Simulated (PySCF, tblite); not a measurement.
**C4H6CaN2 (+2), an ion with solvent molecules: NMR shifts, interaction energy, spin-spin couplings and core binding energies**

Aim: the NMR shifts, interaction energy, spin-spin couplings and core binding energies of `[Ca+2]` with 2 × `CC#N`.

Programs: tblite 0.8.0 and PySCF 2.14.0. All values are calculated, for the isolated system unless a continuum is named. Atoms count from 0, parts from 1.

## (1) Starting point

13 atoms, charge 2, multiplicity 1; geometry: rigid parts in contact. Parts: 1 = atom 0, `[Ca+2]`, charge 2; 2 = atoms 1–6, `CC#N`, charge 0; 3 = atoms 7–12, `CC#N`, charge 0.

## (2) Search for minima with GFN2-xTB

Job settings and geometry (Å):

```
{"job": {"kind": "dock", "xc": "GFN2-xTB", "basis": "xTB"}, "charge": 2, "multiplicity": 1, "parts": [{"atoms": "0-0", "charge": 2, "multiplicity": 1}, {"atoms": "1-6", "charge": 0, "multiplicity": 1}, {"atoms": "7-12", "charge": 0, "multiplicity": 1}]}
Ca     0.076548    -1.608002    -0.632536
C      4.433335    -2.303886    -0.844860
C      3.209402    -1.733521    -0.540003
N      2.169016    -1.273002    -0.299182
H      4.249118    -3.351748    -1.045623
H      5.148131    -2.228442    -0.034250
H      4.858651    -1.847521    -1.732273
C     -1.033031    -4.022021    -1.909654
C      0.317380    -3.558455    -1.928407
N      1.424131    -3.206373    -1.884198
H     -1.192051    -4.539503    -0.941854
H     -1.178439    -4.732862    -2.731768
H     -1.801934    -3.238014    -2.049040
```

With the program's defaults for keys left out, this is: GFN2-xTB search for minima from random contacts, gas phase.

Command:

```bash
OMP_NUM_THREADS=1 python cluster_run.py task.json out
```

This one command runs all jobs of the session in turn.

Log:

```text
step      E/eV     max force
  0    -459.30998    1.547
  1    -459.29999    3.630
  2    -459.36120    0.607
  3    -459.38523    0.524
  4    -459.41854    2.067
  5    -459.45433    1.869
  6    -459.48596    1.279
  7    -459.55574    0.800
  8    -459.58744    0.714
  9    -459.65923    0.685
 10    -459.71004    1.199
 11    -459.77374    1.291
 12    -459.83047    0.766
 13    -459.87662    0.862
 14    -459.94947    0.963
 15    -460.00755    0.745
 16    -460.06551    0.746
 17    -460.11347    0.825
 18    -460.17821    0.732
 19    -460.25200    1.048
 20    -460.31895    1.376
 21    -460.38199    0.771
 22    -460.39924    0.881
 23    -460.42268    0.908
 24    -460.44346    0.659
 25    -460.49121    0.434
 26    -460.51391    0.592
 27    -460.54601    0.578
 28    -460.57163    0.617
 29    -460.60231    0.522
 30    -460.63834    0.800
 31    -460.66251    0.919
 32    -460.69481    0.615
 33    -460.72356    0.474
 34    -460.76217    0.477
 35    -460.79951    0.547
 36    -460.82624    1.668
 37    -460.86401    0.745
 38    -460.90577    0.503
 39    -460.93054    0.789
 40    -460.94364    0.521
 41    -460.95388    0.368
 42    -460.96622    0.320
 43    -460.97677    0.251
 44    -460.98600    0.206
 45    -460.99114    0.200
 46    -460.99418    0.140
 47    -460.99651    0.110
 48    -460.99844    0.142
 49    -460.99985    0.155
 50    -461.00079    0.112
 51    -461.00150    0.154
 52    -461.00216    0.186
 53    -461.00284    0.188
 54    -461.00363    0.133
 55    -461.00416    0.057
 56    -461.00448    0.081
 57    -461.00480    0.101
 58    -461.00530    0.109
 59    -461.00603    0.139
 60    -461.00679    0.116
 61    -461.00737    0.074
 62    -461.00792    0.072
 63    -461.00864    0.105
 64    -461.00953    0.127
 65    -461.01036    0.112
 66    -461.01096    0.063
 67    -461.01144    0.060
 68    -461.01207    0.136
 69    -461.01289    0.091
 70    -461.01382    0.157
 71    -461.01477    0.078
 72    -461.01570    0.085
 73    -461.01663    0.097
 74    -461.01765    0.105
 75    -461.01863    0.081
 76    -461.01955    0.082
 77    -461.02050    0.084
 78    -461.02180    0.114
 79    -461.02394    0.126
 80    -461.02735    0.132
 81    -461.03130    0.216
 82    -461.03413    0.148
 83    -461.03624    0.347
 84    -461.03873    0.209
 85    -461.04016    0.301
 86    -461.04200    0.153
 87    -461.04327    0.101
 88    -461.04501    0.197
 89    -461.04609    0.203
 90    -461.04731    0.148
 91    -461.04914    0.084
 92    -461.04980    0.086
 93    -461.05086    0.100
 94    -461.05182    0.087
 95    -461.05243    0.057
 96    -461.05291    0.091
 97    -461.05348    0.084
 98    -461.05404    0.093
 99    -461.05450    0.048
100    -461.05478    0.040
101    -461.05496    0.057
102    -461.05509    0.064
103    -461.05523    0.032
104    -461.05534    0.042
105    -461.05544    0.030
106    -461.05554    0.032
107    -461.05562    0.045
108    -461.05570    0.032
109    -461.05580    0.031
110    -461.05591    0.032
111    -461.05606    0.029
112    -461.05620    0.028
113    -461.05628    0.025
114    -461.05635    0.021
115    -461.05642    0.025
116    -461.05651    0.037
117    -461.05659    0.033
118    -461.05664    0.022
119    -461.05666    0.016
120    -461.05668    0.009

distinct minima (kcal/mol above the one taken): 0.00
binding energy -465.892 kcal/mol
```

Relaxation path:

```csv
step,energy from step 0 (eV),largest force (eV/Å)
0,0.0000,1.5470
5,-0.1444,1.8692
10,-0.4001,1.1991
15,-0.6976,0.7447
20,-1.0090,1.3758
25,-1.1812,0.4344
30,-1.3284,0.8001
35,-1.4895,0.5468
40,-1.6337,0.5210
45,-1.6812,0.2000
50,-1.6908,0.1118
55,-1.6942,0.0573
60,-1.6968,0.1158
65,-1.7004,0.1109
70,-1.7038,0.1566
75,-1.7086,0.0810
80,-1.7174,0.1317
85,-1.7302,0.3018
90,-1.7373,0.1473
95,-1.7425,0.0571
100,-1.7448,0.0395
105,-1.7455,0.0299
110,-1.7459,0.0322
115,-1.7464,0.0254
120,-1.7467,0.0093
```

Close pairs (by a distance rule), those that changed most:

```csv
bond,before (Å),after (Å),change (Å)
Ca0–C7,2.948,4.720,+1.773
Ca0–C8,2.354,3.326,+0.972
Ca0–N9,2.437,2.170,-0.267
C7–C8,1.428,1.396,-0.032
Ca0–N3,2.145,2.170,+0.025
C7–H10,1.109,1.096,-0.013
C1–H4,1.083,1.096,+0.013
C1–H5,1.083,1.096,+0.013
```

The start already departs from the parts as drawn, at Ca0–N3, Ca0–N9.

Contacts between the parts in the structure taken on (a selection, picked against the atoms' radii; other short pairs can be missing):

```
   atoms  distance (Å)  kind (by distance and angle)  angle (°)
Ca0···N3          2.17              bonding distance          –
Ca0···N9          2.17              bonding distance          –
```

## (3) Geometry optimisation at PBE0-D3(BJ)/def2-SVPD

Job settings and geometry (Å):

```
{"job": {"xc": "PBE0", "basis": "def2-SVPD", "d3": "d3bj", "grid": 2, "kind": "geom", "shake": 0.01}, "charge": 2, "multiplicity": 1, "parts": [{"atoms": "0-0", "charge": 2, "multiplicity": 1}, {"atoms": "1-6", "charge": 0, "multiplicity": 1}, {"atoms": "7-12", "charge": 0, "multiplicity": 1}]}
Ca     0.988170    -1.307018    -0.906680
C      5.624447    -1.891218    -0.495196
C      4.227389    -1.756106    -0.640566
N      3.133803    -1.642130    -0.749539
H      5.923958    -2.943298    -0.604171
H      5.946007    -1.522306     0.489364
H      6.157886    -1.305255    -1.262554
C     -2.191817    -4.523665    -2.202124
C     -1.236382    -3.595770    -1.801495
N     -0.429229    -2.835009    -1.499063
H     -2.403259    -5.241337    -1.374092
H     -1.875359    -5.090239    -3.072760
H     -3.175149    -4.007371    -2.447370
```

Log:

```text
step   0  E = -941.86604214  max force = 0.144099
step   1  E = -941.88180576  max force = 0.017781
step   2  E = -941.88245022  max force = 0.003661
step   3  E = -941.88251665  max force = 0.001047
step   4  E = -941.88254251  max force = 0.001446
step   5  E = -941.88258318  max force = 0.001685
step   6  E = -941.88261193  max force = 0.001419
step   7  E = -941.88262851  max force = 0.000497
step   8  E = -941.88263621  max force = 0.000308
optimisation converged
```

Run time: 2.5 min. Hardware: 1 thread of Arm Neoverse V1, shared host; peak memory 0.87 GiB.

Along the way:

```csv
step,energy from step 0 (eV),largest force component (eV/Å)
0,0.0000,7.4099
1,-0.4289,0.9143
2,-0.4465,0.1883
3,-0.4483,0.0538
4,-0.4490,0.0744
5,-0.4501,0.0866
6,-0.4509,0.0730
7,-0.4513,0.0256
8,-0.4515,0.0158
```

Distances of close pairs at the start and the end, largest changes first:

```
  bond  before (Å)  after (Å)  change (Å)
Ca0–N9       2.167      2.292      +0.125
Ca0–N3       2.177      2.292      +0.115
 C2–N3       1.105      1.160      +0.055
 C7–C8       1.391      1.436      +0.045
C7–H12       1.137      1.102      -0.036
 C1–C2       1.411      1.436      +0.025
C7–H11       1.086      1.101      +0.015
C7–H10       1.116      1.101      -0.014
```

The final coordinates are the input of the step that follows.

| at the end point | value |
| --- | --- |
| point group (found at 0.08 Å tolerance) | C1 |
| rotational constants (GHz, main isotopes) | 5.685, 0.525, 0.483 |

Contacts at the end point (a selection, picked against the atoms' radii; other short pairs can be missing):

```
   atoms  distance (Å)  kind (by distance and angle)  angle (°)
Ca0···N9          2.29              bonding distance          –
Ca0···N3          2.29              bonding distance          –
```

Against the parts relaxed at this level the binding energy is -155.3 kcal/mol, without counterpoise.

## (4) NMR shieldings: PBE0/pcSseg-1

Job settings and geometry (Å):

```
{"job": {"kind": "nmr", "xc": "PBE0", "basis": "pcSseg-1"}, "charge": 2, "multiplicity": 1, "parts": [{"atoms": "0-0", "charge": 2, "multiplicity": 1}, {"atoms": "1-6", "charge": 0, "multiplicity": 1}, {"atoms": "7-12", "charge": 0, "multiplicity": 1}]}
Ca     0.976607    -1.318116    -0.905588
C      5.816679    -1.830018    -0.461291
C      4.394666    -1.677919    -0.589711
N      3.246353    -1.553531    -0.692586
H      6.085534    -2.892342    -0.571601
H      6.137484    -1.472310     0.529846
H      6.322390    -1.241588    -1.243118
C     -2.382756    -4.607640    -2.239302
C     -1.396077    -3.641667    -1.845843
N     -0.601303    -2.859535    -1.527125
H     -2.568966    -5.304106    -1.406525
H     -2.020159    -5.170833    -3.113572
H     -3.320084    -4.091067    -2.499860
```

Level: GIAO PBE0/pcSseg-1 NMR shielding, non-relativistic, gas phase.

Log:

```text
coarse grid: 12616 points
cycle   1  E = -941.9417137605  dE =  1.105e+00  |g| = 5.707e-01  |ddm| = 3.779e+00
cycle   2  E = -941.7068321472  dE =  2.349e-01  |g| = 1.205e+00  |ddm| = 8.873e-01
cycle   3  E = -942.0094011015  dE = -3.026e-01  |g| = 1.132e-01  |ddm| = 6.407e-01
cycle   4  E = -942.0124844069  dE = -3.083e-03  |g| = 3.226e-02  |ddm| = 1.036e-01
cycle   5  E = -942.0127197774  dE = -2.354e-04  |g| = 7.482e-03  |ddm| = 2.219e-02
cycle   6  E = -942.0127317662  dE = -1.199e-05  |g| = 1.238e-03  |ddm| = 5.654e-03
cycle   7  E = -942.0127321240  dE = -3.579e-07  |g| = 3.744e-04  |ddm| = 1.264e-03
final grid: 112128 points
cycle   8  E = -942.0370875175  dE = -2.176e-05  |g| = 6.325e-03  |ddm| = 2.280e-02
cycle   9  E = -942.0370884875  dE = -9.700e-07  |g| = 5.982e-03  |ddm| = 8.205e-03
cycle  10  E = -942.0370972119  dE = -8.724e-06  |g| = 8.978e-04  |ddm| = 4.091e-03
cycle  11  E = -942.0370973725  dE = -1.606e-07  |g| = 2.442e-04  |ddm| = 5.765e-04
cycle  12  E = -942.0370973841  dE = -1.161e-08  |g| = 4.581e-05  |ddm| = 1.327e-04
cycle  13  E = -942.0370973846  dE = -4.577e-10  |g| = 1.456e-05  |ddm| = 3.610e-05
converged SCF energy = -942.0370973846

GIAO shielding tensors (ppm)
atom      isotropic    diamagn.    paramagn.     s11        s22        s33       span
  0 Ca    1218.858    1417.691    -198.833   1111.451   1175.021   1370.101    258.650
  1 C      183.865     250.084     -66.219    172.401    172.480    206.713     34.313
  2 C       46.329     272.633    -226.304    -74.395    -74.064    287.445    361.841
  3 N       36.605     341.193    -304.589   -106.366   -105.359    321.538    427.905
  4 H       28.125      20.542       7.584     23.319     25.660     35.397     12.078
  5 H       28.111      25.769       2.342     23.298     25.509     35.525     12.227
  6 H       28.113      23.025       5.088     23.302     25.530     35.508     12.206
  7 C      183.867     250.065     -66.199    172.411    172.477    206.712     34.301
  8 C       46.298     271.971    -225.673    -74.416    -74.126    287.436    361.853
  9 N       36.578     340.830    -304.252   -106.369   -105.436    321.538    427.906
 10 H       28.114      23.856       4.258     23.306     25.576     35.459     12.154
 11 H       28.122      20.315       7.807     23.316     25.624     35.425     12.109
 12 H       28.109      26.339       1.771     23.299     25.489     35.540     12.242

== part 1 alone, relaxed ==
coarse grid: 2424 points
cycle   1  E = -676.6488410443  dE =  6.029e-01  |g| = 1.384e-01  |ddm| = 2.334e+00
cycle   2  E = -676.6513753884  dE = -2.534e-03  |g| = 6.373e-02  |ddm| = 1.166e-01
cycle   3  E = -676.6517096203  dE = -3.342e-04  |g| = 2.076e-03  |ddm| = 3.010e-02
cycle   4  E = -676.6517101899  dE = -5.696e-07  |g| = 4.237e-04  |ddm| = 1.891e-03
final grid: 13080 points
cycle   5  E = -676.6430370296  dE = -1.296e-06  |g| = 1.546e-03  |ddm| = 2.149e-03
cycle   6  E = -676.6430371427  dE = -1.131e-07  |g| = 5.882e-04  |ddm| = 8.061e-04
cycle   7  E = -676.6430371642  dE = -2.152e-08  |g| = 6.658e-06  |ddm| = 2.388e-04
cycle   8  E = -676.6430371642  dE = -4.547e-12  |g| = 3.263e-07  |ddm| = 4.098e-06
converged SCF energy = -676.6430371642

GIAO shielding tensors (ppm)
atom      isotropic    diamagn.    paramagn.     s11        s22        s33       span
  0 Ca    1412.560    1412.560       0.000   1412.560   1412.560   1412.560      0.000

== part 2 alone, relaxed ==
coarse grid: 5096 points
cycle   1  E = -132.5195093747  dE =  2.259e-01  |g| = 3.986e-01  |ddm| = 2.125e+00
cycle   2  E = -132.3794459251  dE =  1.401e-01  |g| = 8.974e-01  |ddm| = 1.004e+00
cycle   3  E = -132.5596526575  dE = -1.802e-01  |g| = 6.753e-02  |ddm| = 6.507e-01
cycle   4  E = -132.5606842568  dE = -1.032e-03  |g| = 2.381e-02  |ddm| = 6.445e-02
cycle   5  E = -132.5608168099  dE = -1.326e-04  |g| = 3.795e-03  |ddm| = 1.868e-02
cycle   6  E = -132.5608201744  dE = -3.364e-06  |g| = 7.901e-04  |ddm| = 3.234e-03
final grid: 49528 points
cycle   7  E = -132.5772133407  dE = -1.007e-05  |g| = 4.448e-03  |ddm| = 1.317e-02
cycle   8  E = -132.5772135577  dE = -2.170e-07  |g| = 4.405e-03  |ddm| = 6.172e-03
cycle   9  E = -132.5772182254  dE = -4.668e-06  |g| = 5.617e-04  |ddm| = 2.848e-03
cycle  10  E = -132.5772182866  dE = -6.120e-08  |g| = 2.052e-04  |ddm| = 4.768e-04
cycle  11  E = -132.5772182952  dE = -8.572e-09  |g| = 3.957e-05  |ddm| = 1.323e-04
cycle  12  E = -132.5772182955  dE = -3.760e-10  |g| = 3.102e-06  |ddm| = 2.817e-05
converged SCF energy = -132.5772182955

GIAO shielding tensors (ppm)
atom      isotropic    diamagn.    paramagn.     s11        s22        s33       span
  0 C      183.113     249.531     -66.418    175.927    175.927    197.485     21.558
  1 C       64.344     260.539    -196.195    -49.248    -49.248    291.529    340.777
  2 N      -39.441     339.071    -378.512   -214.499   -214.497    310.671    525.170
  3 H       29.502      28.058       1.444     25.043     27.442     36.022     10.979
  4 H       29.502      28.067       1.435     25.043     27.442     36.022     10.979
  5 H       29.503      28.066       1.436     25.043     27.442     36.022     10.979
```

It took 20 s on 1 thread of Arm Neoverse V1, shared host; peak memory 0.89 GiB.

No reference compound was run at this level, so shieldings alone are listed.

| atoms | environment | σ (ppm) |
| --- | --- | --- |
| C8 | carbon bonded to C, N | 46.3 |
| C2 | carbon bonded to C, N | 46.3 |
| C1 | carbon bonded to C, 3 H | 183.9 |
| C7 | carbon bonded to C, 3 H | 183.9 |
| H12 | hydrogen on a carbon bonded to C | 28.11 |
| H5 | hydrogen on a carbon bonded to C | 28.11 |
| H6 | hydrogen on a carbon bonded to C | 28.11 |
| H10 | hydrogen on a carbon bonded to C | 28.11 |
| H11 | hydrogen on a carbon bonded to C | 28.12 |
| H4 | hydrogen on a carbon bonded to C | 28.13 |
| Ca0 | Ca bonded to 2 N | 1219 |
| N9 | nitrogen bonded to C, Ca | 36.6 |
| N3 | nitrogen bonded to C, Ca | 36.6 |

The run also stored atomic charges by several schemes (e):

```
atoms  Mulliken    IAO  Hirshfeld  ESP fit
  Ca0      1.69   1.85       1.27     1.76
   C1     -0.21  -0.47      -0.03    -0.57
   C2      0.34   0.35       0.25     0.68
   N3     -0.67  -0.53      -0.21    -0.77
   C7     -0.21  -0.47      -0.03    -0.57
   C8      0.34   0.35       0.25     0.68
   N9     -0.67  -0.53      -0.21    -0.77
```

Mayer bond orders: C1–C2 1.10, C2–N3 2.67, C7–C8 1.10, C8–N9 2.67, Ca0–N3 0.23, Ca0–N9 0.23.

Against the parts alone, each relaxed by itself:

| atom | σ alone (ppm) | σ in the cluster | shift on binding (ppm) |
| --- | --- | --- | --- |
| Ca0 | 1412.56 | 1218.86 | +193.70 |
| N3 | -39.44 | 36.60 | -76.05 |
| N9 | -39.44 | 36.58 | -76.02 |
| C8 | 64.34 | 46.30 | +18.05 |
| C2 | 64.34 | 46.33 | +18.02 |
| H12 | 29.50 | 28.11 | +1.39 |
| H5 | 29.50 | 28.11 | +1.39 |
| H6 | 29.50 | 28.11 | +1.39 |
| H10 | 29.50 | 28.11 | +1.39 |

(Continued in part 2 of 3.)
